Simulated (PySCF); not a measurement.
# C3H7Al (SMILES C=[CH][AlH][CH3]): MP2/6-31+G(d) (spherical functions)

What is the vertical singlet–triplet gap of C3H7Al at MP2/6-31+G* (spherical functions)? Input form: a Python script.

The results are computed with PySCF 2.14.0.

## Step 1: The molecule

The species is C3H7Al (11 atoms), meant as a singlet with charge 0. SMILES: `C=[CH][AlH][CH3]`. The coordinates come from a PBE0-D4/def2-TZVP relaxation. This is one conformer, not always the lowest.

Bond lengths: C1–C2 1.336 Å, C2–Al3 1.945 Å, Al3–C4 1.954 Å, C1–H5 1.089 Å, C1–H6 1.089 Å, C2–H7 1.091 Å, Al3–H8 1.592 Å, C4–H9 1.095 Å, C4–H10 1.092 Å, C4–H11 1.095 Å. Some angles: C1–C2–Al3 120.8°, C2–Al3–C4 118.6°, C1–C2–H7 116.3°, Al3–C2–H7 122.8°, C2–C1–H5 121.8°, C2–C1–H6 123.1°, C2–Al3–H8 119.8°, C4–Al3–H8 121.6°, Al3–C4–H9 111.3°, Al3–C4–H10 112.4°.

## Step 2: The energy at MP2/6-31+G(d) (spherical functions)

The input, job.py:

```python
from pyscf import gto, scf, mp

mol = gto.Mole()
mol.atom = '''
C     -1.448853     3.236723     0.767040
C      0.040062     1.829444     2.243294
Al     1.315249    -1.416728     1.082246
C      0.367741    -2.581555    -2.290726
H     -1.996685     2.624830    -1.119096
H     -2.201720     5.062576     1.345674
H      0.482825     2.604987     4.100895
H      3.088190    -3.055120     2.876919
H      0.955823    -1.230968    -3.744492
H      1.206968    -4.408920    -2.757677
H     -1.686014    -2.772795    -2.465337
'''
mol.basis = '6-31+g*'
mol.verbose = 3
mol.spin = 0
mol.unit = 'bohr'
mol.max_memory = 1860
mol.build()

mf = scf.RHF(mol)
mf.conv_tol = 1e-10
mf.kernel()
if not mf.converged:
    mf = mf.newton().run(mf.mo_coeff, mf.mo_occ)

pt = mp.MP2(mf, frozen=8).run()
energy = pt.e_tot
print(f'total energy: {energy:.8f} hartree')
```

The run is started by

```
OMP_NUM_THREADS=1 python job.py
```

Output:

```text
converged SCF energy = -359.557309656914
E(RMP2) = -359.992092783417  E_corr = -0.434783126502497
E(SCS-RMP2) = -359.994104692842  E_corr = -0.436795035927972
total energy: -359.99209278 hartree
```

Run time: 2.7 s. Hardware: 1 thread of Arm Neoverse V1, shared host; peak memory 0.21 GiB.

## Step 3: The triplet at the same level

The input, job.py:

```python
from pyscf import gto, scf, mp

mol = gto.M(
    atom=[
    ('C', (-0.766700, 1.712800, 0.405900)),
    ('C', (0.021200, 0.968100, 1.187100)),
    ('Al', (0.696000, -0.749700, 0.572700)),
    ('C', (0.194600, -1.366100, -1.212200)),
    ('H', (-1.056600, 1.389000, -0.592200)),
    ('H', (-1.165100, 2.679000, 0.712100)),
    ('H', (0.255500, 1.378500, 2.170100)),
    ('H', (1.634200, -1.616700, 1.522400)),
    ('H', (0.505800, -0.651400, -1.981500)),
    ('H', (0.638700, -2.333100, -1.459300)),
    ('H', (-0.892200, -1.467300, -1.304600)),
],
    charge=0,
    verbose=4,
    max_memory=1860,
    basis='6-31+g*',
    spin=2,
)

hf = scf.UHF(mol)
hf.conv_tol = 1e-10
hf.kernel()
if not hf.converged:
    hf = hf.newton().run(hf.mo_coeff, hf.mo_occ)

pt = mp.MP2(hf, frozen=8).run()
e_tot = pt.e_tot
print('E = %.10f Eh' % e_tot)
```

The run is started by

```
OMP_NUM_THREADS=1 python job.py
```

Output:

```text
PySCF version 2.14.0

[INPUT] num. atoms = 11
[INPUT] num. electrons = 38
[INPUT] charge = 0
[INPUT] spin (= nelec alpha-beta = 2S) = 2
[INPUT] symmetry False subgroup None
[INPUT] Mole.unit = angstrom
[INPUT] Symbol           X                Y                Z      unit          X                Y                Z       unit  Magmom
[INPUT]  1 C     -0.766700000000   1.712800000000   0.405900000000 AA   -1.448853019704   3.236722906155   0.767039833961 Bohr   0.0
[INPUT]  2 C      0.021200000000   0.968100000000   1.187100000000 AA    0.040062193841   1.829443861191   2.243293882471 Bohr   0.0
[INPUT]  3 Al     0.696000000000  -0.749700000000   0.572700000000 AA    1.315249382697  -1.416727675586   1.082246151538 Bohr   0.0
[INPUT]  4 C      0.194600000000  -1.366100000000  -1.212200000000 AA    0.367740703840  -2.581554858768  -2.290726008198 Bohr   0.0
[INPUT]  5 H     -1.056600000000   1.389000000000  -0.592200000000 AA   -1.996684623215   2.624829587021  -1.119095810967 Bohr   0.0
[INPUT]  6 H     -1.165100000000   2.679000000000   0.712100000000 AA   -2.201719907731   5.062576287710   1.345673973303 Bohr   0.0
[INPUT]  7 H      0.255500000000   1.378500000000   2.170100000000 AA    0.482825024826   2.604987462713   4.100894662919 Bohr   0.0
[INPUT]  8 H      1.634200000000  -1.616700000000   1.522400000000 AA    3.088190432764  -3.055120225584   2.876919052038 Bohr   0.0
[INPUT]  9 H      0.505800000000  -0.651400000000  -1.981500000000 AA    0.955823473805  -1.230967597542  -3.744492315826 Bohr   0.0
[INPUT] 10 H      0.638700000000  -2.333100000000  -1.459300000000 AA    1.206968075760  -4.408920021223  -2.757677333578 Bohr   0.0
[INPUT] 11 H     -0.892200000000  -1.467300000000  -1.304600000000 AA   -1.686013648337  -2.772795142574  -2.465336702108 Bohr   0.0

nuclear repulsion = 136.614700594919
number of shells = 48
number of NR pGTOs = 176
number of NR cGTOs = 90
basis = 6-31+g*
ecp = {}

[... 20 lines left out ...]
[... the frontier-level lines of each cycle are left out ...]
[... 60 lines left out ...]
cycle= 16 E= -359.377637477346  delta_E= -3e-08  |g|= 0.00012  |ddm|= 0.00234
cycle= 17 E= -359.377637558049  delta_E= -8.07e-08  |g|= 6.66e-05  |ddm|= 0.00119
cycle= 18 E= -359.377637589967  delta_E= -3.19e-08  |g|= 3.12e-05  |ddm|= 0.000736
cycle= 19 E= -359.377637596082  delta_E= -6.11e-09  |g|= 1.22e-05  |ddm|= 0.000417
cycle= 20 E= -359.377637596556  delta_E= -4.75e-10  |g|= 6.08e-06  |ddm|= 7.68e-05
cycle= 21 E= -359.377637596657  delta_E= -1.01e-10  |g|= 3.46e-06  |ddm|= 2.96e-05
cycle= 22 E= -359.377637596703  delta_E= -4.6e-11  |g|= 1.41e-06  |ddm|= 2.41e-05
Extra cycle  E= -359.377637596705  delta_E= -2.05e-12  |g|= 9.77e-07  |ddm|= 4.43e-06
converged SCF energy = -359.377637596705  <S^2> = 2.0445757  2S+1 = 3.0295714

******** <class 'pyscf.mp.ump2.UMP2'> ********
nocc = (np.int64(12), np.int64(10)), nmo = (82, 82)
frozen orbitals 8
E(UMP2) = -359.798869161626  E_corr = -0.421231564921167
E(SCS-UMP2) = -359.797575826558  E_corr = -0.419938229852922
E_corr(same-spin) = -0.0986995939067064
E_corr(oppo-spin) = -0.322531971014461
E = -359.7988691616 Eh
```

Wall time 4.8 s (1 thread of Arm Neoverse V1, shared host); peak memory 0.22 GiB.

## Step 4: Summary of results

At MP2/6-31+G* (spherical functions), 8 core orbitals frozen:

| quantity | value |
| --- | --- |
| singlet: total energy | -359.99209 Eh |
| singlet: dipole moment (Hartree–Fock density) | 0.75 D |
| singlet: HOMO energy (Hartree–Fock orbitals) | -10.21 eV |
| singlet: LUMO energy (Hartree–Fock orbitals) | 1.17 eV |
| singlet: HOMO–LUMO gap (Hartree–Fock orbitals) | 11.37 eV |
| singlet: correlation energy (8 core orbitals frozen) | -434.8 mEh |
| triplet: total energy | -359.79887 Eh |
| triplet: dipole moment (Hartree–Fock density) | 0.83 D |
| triplet: HOMO energy (Hartree–Fock orbitals) (highest over α and β) | -5.57 eV |
| triplet: LUMO energy (Hartree–Fock orbitals) (lowest over α and β) | -1.67 eV |
| triplet: correlation energy (8 core orbitals frozen) | -421.2 mEh |
| triplet: ⟨S²⟩ of the reference determinant | 2.045 |
| vertical energy of the triplet above the singlet | 5.258 eV |

**Reading.** At this shape the triplet lies 5.26 eV (507 kJ/mol) above the singlet.
